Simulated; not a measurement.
# Si62 defect cell: relaxing the atoms and single point

Aim: for Si62 defect cell, 2 runs in a chain (relaxing the atoms and single point).

Computed with an electronic-structure code (DFT PBE, scalar-relativistic, plane waves, PAW, and further levels as typed in the inputs, unless a step's input says otherwise).

1 further run of the same task is left out (for a known fault of the program).

## Step 1: The system as given

Symmetry: P1, No. 1, triclinic system. The conventional cell has a = 10.862 Å, b = 10.862 Å, c = 10.862 Å, α = 90.00°, β = 90.00°, γ = 90.00°. Si (site symmetry 1) is surrounded by 3 Si at 2.28 to 2.43 Å. Si (site symmetry 1) has 3 Si at 2.27 to 2.36 Å as nearest neighbours. Si (site symmetry 1) has 3 Si at 2.34 to 2.41 Å as nearest neighbours. Si (site symmetry 1) is surrounded by 4 Si at 2.28 to 2.34 Å. Si (site symmetry 1) is surrounded by 4 Si at 2.28 to 2.39 Å. Si (site symmetry 1) has 4 Si at 2.32 to 2.41 Å as nearest neighbours. Si (site symmetry 1) is surrounded by 4 Si at 2.33 to 2.40 Å. Si (site symmetry 1) is surrounded by 4 Si at 2.34 to 2.39 Å. Only part of the 62 independent sites is listed.

Structure file:

```xyz
62
Lattice="10.8620 0.0000 0.0000 0.0000 10.8620 0.0000 0.0000 0.0000 10.8620" Properties=species:S:1:pos:R:3 pbc="T T T"
Si    0.0132    2.7056    2.7884
Si    2.7079    0.0033    2.7630
Si    2.6882    2.6978    0.0056
Si    1.3479    4.0375    4.0671
Si    4.0625    1.3759    4.0233
Si    4.0522    4.1078    1.4135
Si   -0.0453    0.0193    5.4016
Si   -0.0257    2.6893    8.1338
Si    2.7454    0.0214    8.1483
Si    2.7046    2.7156    5.4278
Si    1.3815    1.3388    6.7886
Si    1.3547    4.0717    9.5117
Si    4.0792    1.3978    9.5016
Si    4.1201    4.0641    6.7744
Si    0.0030    5.4417    0.0081
Si    0.0388    8.1807    2.7303
Si    2.7054    5.4280    2.7579
Si    2.7221    8.1072   -0.0207
Si    1.3404    6.8233    1.3545
Si    1.4256    9.5239    4.0770
Si    4.0602    6.8179    4.0660
Si    4.0485    9.5213    1.3581
Si    0.0357    5.4288    5.3452
Si    0.0237    8.0902    8.1927
Si    2.7701    5.4182    8.1116
Si    2.6736    8.1727    5.4249
Si    1.3398    6.7814    6.8514
Si    1.3682    9.5266    9.5276
Si    4.1038    6.8206    9.4829
Si    4.0668    9.4814    6.7674
Si    5.4652   -0.0151   -0.0024
Si    5.4102    2.6977    2.7391
Si    8.1331   -0.0145    2.7303
Si    8.1615    2.7393    0.0051
Si    6.7361    1.3767    1.3727
Si    6.8193    4.0479    4.1489
Si    9.4673    1.3796    4.0746
Si    9.4896    4.0977    1.3493
Si    5.3609   -0.0350    5.4447
Si    5.4981    2.6711    8.1460
Si    8.1900    0.0182    8.1352
Si    8.1038    2.6621    5.4086
Si    6.7777    1.2903    6.7379
Si    6.7979    4.0610    9.4816
Si    9.4920    1.3334    9.5321
Si    9.5534    4.1355    6.8100
Si    5.4534    5.4749    0.0522
Si    5.4750    8.1829    2.6965
Si    8.0985    5.4573    2.7127
Si    8.1448    8.1198   -0.0390
Si    6.8308    6.8027    1.3258
Si    6.8005    9.5134    4.0889
Si    9.5712    6.7877    4.0349
Si    9.5053    9.4849    1.3742
Si    5.4373    5.4414    5.4140
Si    5.4434    8.1312    8.1620
Si    8.1375    5.3974    8.1615
Si    8.1253    8.1898    5.4443
Si    6.8028    6.7918    6.7870
Si    6.7171    9.5409    9.4798
Si    9.5329    6.7696    9.5000
Si    9.4975    9.4731    6.7836
```

## Step 2: Relaxing the atoms: Si62 defect cell, no spin

The input, input.yaml:

```yaml
crystal:
  lattice:
    - [10.862, 0.0, 0.0]
    - [0.0, 10.862, 0.0]
    - [0.0, 0.0, 10.862]
  atoms:
    - { symbol: Si, position: [0.001218636, 0.2490861623, 0.2567136011] }
    - { symbol: Si, position: [0.2493037411, 0.0003027339, 0.2543706899] }
    - { symbol: Si, position: [0.2474887707, 0.2483659455, 0.0005181455] }
    - { symbol: Si, position: [0.1240889248, 0.3717056768, 0.374434147] }
    - { symbol: Si, position: [0.3740089423, 0.1266667417, 0.3704019834] }
    - { symbol: Si, position: [0.3730661599, 0.3781800525, 0.1301298039] }
    - { symbol: Si, position: [-0.0041737605, 0.0017810187, 0.4972916372] }
    - { symbol: Si, position: [-0.0023665618, 0.2475919374, 0.7488330659] }
    - { symbol: Si, position: [0.2527520894, 0.0019676522, 0.7501633518] }
    - { symbol: Si, position: [0.2489965636, 0.2500090835, 0.4997074284] }
    - { symbol: Si, position: [0.1271903516, 0.1232556482, 0.6249828901] }
    - { symbol: Si, position: [0.1247208591, 0.374855529, 0.8756883198] }
    - { symbol: Si, position: [0.3755459218, 0.128686748, 0.8747600563] }
    - { symbol: Si, position: [0.3793128309, 0.3741552577, 0.6236805429] }
    - { symbol: Si, position: [0.000278231, 0.5009816934, 0.0007446485] }
    - { symbol: Si, position: [0.0035683025, 0.7531467768, 0.251365606] }
    - { symbol: Si, position: [0.2490710654, 0.499722111, 0.2539036955] }
    - { symbol: Si, position: [0.2506110867, 0.7463797465, -0.0019045256] }
    - { symbol: Si, position: [0.1234049533, 0.6281823, 0.1247040214] }
    - { symbol: Si, position: [0.1312422393, 0.876813532, 0.3753447068] }
    - { symbol: Si, position: [0.3737966196, 0.6276850837, 0.3743351745] }
    - { symbol: Si, position: [0.3727238351, 0.8765691384, 0.1250352375] }
    - { symbol: Si, position: [0.0032840933, 0.499796741, 0.492101764] }
    - { symbol: Si, position: [0.0021801687, 0.7448138256, 0.7542499249] }
    - { symbol: Si, position: [0.2550304679, 0.4988205725, 0.7467831838] }
    - { symbol: Si, position: [0.2461413901, 0.7524102043, 0.4994417653] }
    - { symbol: Si, position: [0.1233473764, 0.6243276937, 0.6307683153] }
    - { symbol: Si, position: [0.1259581642, 0.8770596399, 0.8771457584] }
    - { symbol: Si, position: [0.3778128, 0.6279313702, 0.8730377469] }
    - { symbol: Si, position: [0.374405668, 0.8728988391, 0.6230358224] }
    - { symbol: Si, position: [0.5031527557, -0.0013858098, -0.0002186099] }
    - { symbol: Si, position: [0.4980864675, 0.2483610677, 0.252177052] }
    - { symbol: Si, position: [0.748769757, -0.0013315785, 0.2513631679] }
    - { symbol: Si, position: [0.7513823071, 0.2521886097, 0.0004716381] }
    - { symbol: Si, position: [0.620156304, 0.1267408299, 0.1263763466] }
    - { symbol: Si, position: [0.627812017, 0.3726621195, 0.3819622748] }
    - { symbol: Si, position: [0.8715962453, 0.1270077884, 0.3751269248] }
    - { symbol: Si, position: [0.8736545775, 0.3772540942, 0.1242227119] }
    - { symbol: Si, position: [0.493549194, -0.0032239324, 0.501264016] }
    - { symbol: Si, position: [0.5061810871, 0.2459088772, 0.7499531983] }
    - { symbol: Si, position: [0.7540068133, 0.0016761287, 0.7489625644] }
    - { symbol: Si, position: [0.7460727549, 0.2450805985, 0.4979343423] }
    - { symbol: Si, position: [0.6239824815, 0.1187881105, 0.6203222011] }
    - { symbol: Si, position: [0.6258386535, 0.3738703949, 0.8729152166] }
    - { symbol: Si, position: [0.8738744637, 0.1227555936, 0.8775617277] }
    - { symbol: Si, position: [0.8795294257, 0.380727165, 0.6269604065] }
    - { symbol: Si, position: [0.5020635774, 0.504040956, 0.0048014605] }
    - { symbol: Si, position: [0.504046782, 0.7533482326, 0.2482471391] }
    - { symbol: Si, position: [0.745581757, 0.5024226279, 0.2497408421] }
    - { symbol: Si, position: [0.7498462409, 0.747543489, -0.0035931268] }
    - { symbol: Si, position: [0.6288726753, 0.6262845728, 0.1220584627] }
    - { symbol: Si, position: [0.6260783114, 0.8758440439, 0.3764413077] }
    - { symbol: Si, position: [0.8811681205, 0.6249041555, 0.3714657802] }
    - { symbol: Si, position: [0.8751009279, 0.8732148133, 0.1265151017] }
    - { symbol: Si, position: [0.5005815019, 0.5009570109, 0.4984338487] }
    - { symbol: Si, position: [0.5011425487, 0.7485907124, 0.7514286301] }
    - { symbol: Si, position: [0.7491686472, 0.4969110483, 0.7513768835] }
    - { symbol: Si, position: [0.7480498236, 0.7539878874, 0.5012234108] }
    - { symbol: Si, position: [0.6262917655, 0.6252799064, 0.6248360744] }
    - { symbol: Si, position: [0.6184081263, 0.8783755401, 0.8727520383] }
    - { symbol: Si, position: [0.8776411209, 0.6232364835, 0.874604696] }
    - { symbol: Si, position: [0.8743808051, 0.8721317568, 0.624525753] }
  symmetry: { detect: false }
scf:
  occupations: { method: fixed }
output:
  forces: true
  stress: false
  eigenvalues: true
  efg: {}
kpoints:
  mp_grid: { grid: [2, 2, 2], shift: [0.5, 0.5, 0.5] }
hamiltonian:
  xc: pbe
relax:
  f_tol: 0.01
  max_steps: 120
```

Run with:

```bash
$ dft run input.yaml --threads 8 --pin off --max-ram 24576MiB --backend cpu --events-out ev --progress --plain --runs-dir out
```

Standard output:

```text
Warning: RAYON_NUM_THREADS=8 ignored (pool sized by the plan → 8); use --threads N
Engine: dft, x86_64-unknown-linux-gnu
Pseudopotentials: kind: paw
Pseudopotential: Si, paw, valence charge 4, recommended cutoff 420 eV (normal), Si.paw
Functional definition: PBE
  parameter kappa = 0.804
  parameter beta = 0.06672455060314922
  exchange = pbe_x(kappa = kappa, mu = beta*pi^2/3)
  correlation = pbe_c(beta = beta)
Crystal: 62 atoms, lattice volume = 1281.532 Å³
Basis set: ecut = 420 eV, 25173 PW (Γ), exchange–correlation on 150×150×150 points (8 copies of the dense FFT grid, shifted against one another)
Bands: 186, of which v1, the nominal top of the filled ones, is band 124 counted from 1 (123 counted from 0)
Symmetry: 1 space group operations
k-points: 4 of 8 (time reversal used)
Non-local potential: Si, projectors of the file, l = 0: 2, l = 1: 2, l = 2: 2
PAW form: soft (Blöchl's): semilocal exchange-correlation on the pseudo side does not see the compensation charge
PAW one-centre angular grid: Si, 110 points (default); XC on 64 Gauss nodes
Initial density: superposition of atomic densities (neutral atoms: chi_scale 0, normalization atom), corrected by the library's trained network
Initial wavefunctions: pseudopotential atomic-orbital guess
Functional: x = pbe(κ = 0.804, μ = 0.2195149727645171), c = pbe(β = 0.06672455060314922)
SCF iter   1: F=—  HF=-39413.284556 eV  |F-HF|=—  |Δ(HF+E_count)|=         —  Δρ=2.63e-3  dr2=3.36e-1  ethr=1.77e-3  ⟨swp⟩=5.0  Hψ=2753  notcnv=0  defer=239
preconditioner: auto → Resta (q_TF=auto, 2.075 Å⁻¹)  ε∞=5.4  [insulator: Δε(μ)=0.021 eV  Ē_g=7.752 eV  n_scr=178 (ndim 8)  ℏωp=16.3 eV  f_vac=0.001  ε∞_Penn≈5.4]
SCF iter   2: F=—  HF=-39413.234523 eV  |F-HF|=—  |Δ(HF+E_count)|=   5.00e-2  Δρ=1.42e-3  dr2=6.73e-2  ethr=1.35e-4  ⟨swp⟩=3.0  Hψ=893  notcnv=0  defer=240
SCF iter   3: F=—  HF=-39413.232256 eV  |F-HF|=—  |Δ(HF+E_count)|=   2.27e-3  Δρ=1.40e-3  dr2=1.24e-1  ethr=2.71e-5  ⟨swp⟩=3.0  Hψ=786  notcnv=0  defer=240
SCF iter   4: F=—  HF=-39413.223595 eV  |F-HF|=—  |Δ(HF+E_count)|=   8.66e-3  Δρ=4.61e-4  dr2=1.08e-2  ethr=2.71e-5  ⟨swp⟩=2.0  Hψ=558  notcnv=0  defer=240
SCF iter   5: F=—  HF=-39413.223272 eV  |F-HF|=—  |Δ(HF+E_count)|=   3.24e-4  Δρ=3.50e-4  dr2=6.13e-3  ethr=4.36e-6  ⟨swp⟩=3.0  Hψ=914  notcnv=0  defer=240
SCF iter   6: F=—  HF=-39413.222898 eV  |F-HF|=—  |Δ(HF+E_count)|=   3.73e-4  Δρ=1.16e-4  dr2=3.60e-4  ethr=2.47e-6  ⟨swp⟩=2.0  Hψ=527  notcnv=0  defer=224
SCF iter   7: F=—  HF=-39413.222128 eV  |F-HF|=—  |Δ(HF+E_count)|=   7.70e-4  Δρ=8.17e-5  dr2=3.21e-4  ethr=1.45e-7  ⟨swp⟩=3.0  Hψ=1153  notcnv=0  defer=224
SCF iter   8: F=—  HF=-39413.222127 eV  |F-HF|=—  |Δ(HF+E_count)|=   1.80e-6  Δρ=3.57e-5  dr2=5.38e-5  ethr=1.29e-7  ⟨swp⟩=2.0  Hψ=528  notcnv=0  defer=224
SCF iter   9: F=—  HF=-39413.222130 eV  |F-HF|=—  |Δ(HF+E_count)|=   3.83e-6  Δρ=2.75e-5  dr2=3.76e-5  ethr=2.17e-8  ⟨swp⟩=2.0  Hψ=554  notcnv=0  defer=224
SCF iter  10: F=—  HF=-39413.222129 eV  |F-HF|=—  |Δ(HF+E_count)|=   1.24e-6  Δρ=9.44e-6  dr2=3.00e-6  ethr=1.52e-8  ⟨swp⟩=1.5  Hψ=522  notcnv=0  defer=224
SCF iter  11: F=-39413.222130 eV  HF=-39413.222130 eV  |F-HF|=2.17e-8  |Δ(HF+E_count)|=   8.80e-7  Δρ=2.61e-6  dr2=2.74e-7  ethr=1.01e-9  ⟨swp⟩=19.5  Hψ=5525  notcnv=0
SCF 1 converged in 11 iterations: F = -39413.222130 eV  dr2 = 2.74e-7
relax step   1: F+E_penalty+E_count = -39413.22213007 eV  Δ(F+E_penalty+E_count) = +0.000e0 eV  max|allowed force component| = 1.274e0 eV/Å  Δτ_max = 0.0000 Å  (11 SCF iters, dr2 threshold 2.50e-6 eV, accepted)
[... 13 lines left out ...]
relax step   2: F+E_penalty+E_count = -39414.46869678 eV  Δ(F+E_penalty+E_count) = -1.247e0 eV  max|allowed force component| = 4.198e-1 eV/Å  Δτ_max = 0.1683 Å  (8 SCF iters, dr2 threshold 1.00e-4 eV, accepted)
[... 30 lines left out ...]
relax step   5: F+E_penalty+E_count = -39414.64720163 eV  Δ(F+E_penalty+E_count) = -8.753e-3 eV  max|allowed force component| = 5.956e-2 eV/Å  Δτ_max = 0.0382 Å  (7 SCF iters, dr2 threshold 6.63e-7 eV, accepted)
[... 49 lines left out ...]
[... 228 lines left out ...]
    - { symbol: Si, position: [0.12724622400537655, 0.12700619313997535, 0.622114051380153] }
    - { symbol: Si, position: [0.12672811354649333, 0.37064314491589695, 0.8789050654513615] }
    - { symbol: Si, position: [0.370859029599923, 0.1265552379911402, 0.8788962707323079] }
    - { symbol: Si, position: [0.37859280594354855, 0.37837135140516664, 0.6296988848052302] }
    - { symbol: Si, position: [0.0013599593214135362, 0.4975701185165067, 0.0010076746624482584] }
    - { symbol: Si, position: [-0.0012105715103021355, 0.754433732390711, 0.2463786349397727] }
    - { symbol: Si, position: [0.25195642449225475, 0.5031317999999124, 0.24903634509469832] }
    - { symbol: Si, position: [0.23500302422896427, 0.7657105534963432, -0.0009862329855520695] }
    - { symbol: Si, position: [0.12414434802644267, 0.6275295767940432, 0.12425214246479835] }
    - { symbol: Si, position: [0.12285902753186691, 0.8810308141635191, 0.371571364672963] }
    - { symbol: Si, position: [0.3752601175317147, 0.6282525434742167, 0.3752623328057216] }
    - { symbol: Si, position: [0.35960920611745106, 0.8903092281735255, 0.12627071341993928] }
    - { symbol: Si, position: [0.0008364539369593905, 0.4981504377347694, 0.4993866888902901] }
    - { symbol: Si, position: [-0.004030990830948643, 0.7517701034382686, 0.7522329441471485] }
    - { symbol: Si, position: [0.2497508746798788, 0.5016000882535262, 0.753350838271835] }
    - { symbol: Si, position: [0.248383792335799, 0.7538956422956868, 0.4983821607257613] }
    - { symbol: Si, position: [0.12466171907231828, 0.6269418143964266, 0.6259076436013311] }
    - { symbol: Si, position: [0.09740167769770974, 0.8977485138142836, 0.8793467772562747] }
    - { symbol: Si, position: [0.36874031696776083, 0.6319944237990203, 0.8790620966156206] }
    - { symbol: Si, position: [0.3713497095647723, 0.876882916530375, 0.626883913461143] }
    - { symbol: Si, position: [0.4977488829936418, 0.0011694290824042603, 0.0010104875825699678] }
    - { symbol: Si, position: [0.5033230800979056, 0.25169841010299504, 0.2489874134711098] }
    - { symbol: Si, position: [0.7546360122431977, -0.0014631333570941068, 0.2463658514971239] }
    - { symbol: Si, position: [0.765865882268047, 0.23481570387434897, -0.00093928749880426] }
    - { symbol: Si, position: [0.6277206045668117, 0.12391785103504135, 0.12427243011365588] }
    - { symbol: Si, position: [0.6283957026898023, 0.3750036551844405, 0.37525437936080697] }
    - { symbol: Si, position: [0.8811498685886042, 0.12273408275308129, 0.37153194797253114] }
    - { symbol: Si, position: [0.8905002752227961, 0.3594330254938025, 0.12627446074919033] }
    - { symbol: Si, position: [0.498342850116954, 0.0005962471213999905, 0.49941388305331946] }
    - { symbol: Si, position: [0.5018232400376714, 0.24954197934354133, 0.7533453520613173] }
    - { symbol: Si, position: [0.7519708537087584, -0.004129039987572978, 0.7522534634636078] }
    - { symbol: Si, position: [0.7541322042115424, 0.24821512334720439, 0.4983976249712066] }
    - { symbol: Si, position: [0.6271553143572021, 0.12450116385060878, 0.6258700352354418] }
    - { symbol: Si, position: [0.6321093098276593, 0.36858418252191666, 0.8791299390518496] }
    - { symbol: Si, position: [0.8978746058855146, 0.09736326070948201, 0.8794087963425756] }
    - { symbol: Si, position: [0.8770858374027678, 0.37120958894858946, 0.6268965555491844] }
    - { symbol: Si, position: [0.5003751972528988, 0.5002543914014022, -0.0009200858519747739] }
    - { symbol: Si, position: [0.4933875944526098, 0.7565420491859233, 0.2461713055125279] }
    - { symbol: Si, position: [0.7567379412430241, 0.4931302105747053, 0.246226694862477] }
    - { symbol: Si, position: [0.750538811856923, 0.7503838470724191, 0.00042437588575624537] }
    - { symbol: Si, position: [0.6250940281379778, 0.6248595326062474, 0.12620625592506385] }
    - { symbol: Si, position: [0.623680137051856, 0.875560728091164, 0.3719459080078328] }
    - { symbol: Si, position: [0.8757531332115405, 0.623495470385143, 0.3719510110233802] }
    - { symbol: Si, position: [0.8808483944933594, 0.8806352265346993, 0.11418311635477765] }
    - { symbol: Si, position: [0.5012174904322351, 0.501013465923968, 0.4990424132711055] }
    - { symbol: Si, position: [0.4970941750674035, 0.7501185630045202, 0.7500334469239316] }
    - { symbol: Si, position: [0.7502229327746972, 0.49685754894476336, 0.7500249101045199] }
    - { symbol: Si, position: [0.7468946386120171, 0.7467083445015434, 0.49560749054494985] }
    - { symbol: Si, position: [0.6242492175903545, 0.6240793064206206, 0.6262502901683807] }
    - { symbol: Si, position: [0.6221720954284888, 0.8734259654498566, 0.876292295669406] }
    - { symbol: Si, position: [0.8735233958911557, 0.6219753064085622, 0.8762695363130953] }
    - { symbol: Si, position: [0.870271165749339, 0.8701075314236373, 0.6225230793730958] }
```

It took 3.9 min on 8 threads of Intel Xeon Platinum 8259CL at 2.50GHz (Skylake/Cascade Lake), shared host; peak memory 4.3 GiB.

The steps of the relaxation:

```csv
step,E - E(step 1) (eV/cell),largest force component (eV/Å)
1,0.0000,1.2736
2,-1.2466,0.4198
3,-1.4055,0.0978
4,-1.4163,0.1030
5,-1.4251,0.0596
6,-1.4292,0.0351
7,-1.4323,0.0521
8,-1.4355,0.0468
9,-1.4390,0.0440
10,-1.4332,0.0855
11,-1.4406,0.0141
12,-1.4404,0.0129
13,-1.4409,0.0058
```

Step 1 is the start. Steps 10, 12 were tried and not accepted.

[end of part 1 of 2]
